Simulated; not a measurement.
The system is BeB.

```
Be B
1.0
     1.35604    0.78291    2.17384
    -1.35604    0.78291    2.17384
     0.00000   -1.56582    2.17384
Be B
1 1
Direct
  0.75569 0.75569 0.75569
  0.01131 0.01131 0.01131
```

The cell was built by a generator and needn't be a form met in nature.

* Program: an electronic-structure code
* Task: single point
* Functional: PBE
* Potentials or basis: all-electron LAPW, scalar-relativistic
* Cutoff: 344 eV (chosen from the basis error)
* Basis error allowed: 0.001 eV/atom
* k mesh: 12 × 12 × 12
* Occupations: fermi-dirac, width 0.05 eV
* Spin: no spin polarisation

On this cell: pressure 90.0 GPa; largest force 0.016 eV/Å; band gap on the k mesh none (metal or under the smearing width).

The same run follows on a disturbed copy (atoms moved at random, drawn with an rms of 0.05 Å):

```
Be B
1.0
     1.35604    0.78291    2.17384
    -1.35604    0.78291    2.17384
     0.00000   -1.56582    2.17384
Be B
1 1
Direct
  0.75533 0.74560 0.75435
  0.99596 0.02913 0.02151
```

Problem. What does the disturbed cell give?

Solution. The energy (extrapolated to zero smearing) moves by +29.6 meV/atom; pressure 91.1 GPa; largest force 1.551 eV/Å; band gap on the k mesh none (metal or under the smearing width).

Forces in eV/Å, atoms in the order of the input:
```
Be  -1.322 -0.035  0.811
B    1.322  0.035 -0.811
```

Stress tensor (GPa, compression positive):
```
106.46 -17.86  -9.35
-17.86 111.01  -0.68
 -9.35  -0.68  55.82
```

Caveats: the pressure on the cell as given is tens of GPa (some runs); the cell as given lies far from equilibrium (some runs).

Run times: of two timed runs behind this (PBE single point; inputs of 2 atoms), the shorter needed 12 s of wall time and the longer 54 s, on one thread of Arm Neoverse V2. Launch command: `dft run input.yaml --threads 1 --pin off --max-ram 3072MiB --backend cpu --events-out ev --progress --plain --runs-dir out`. The hosts were shared, and the program was a development build.
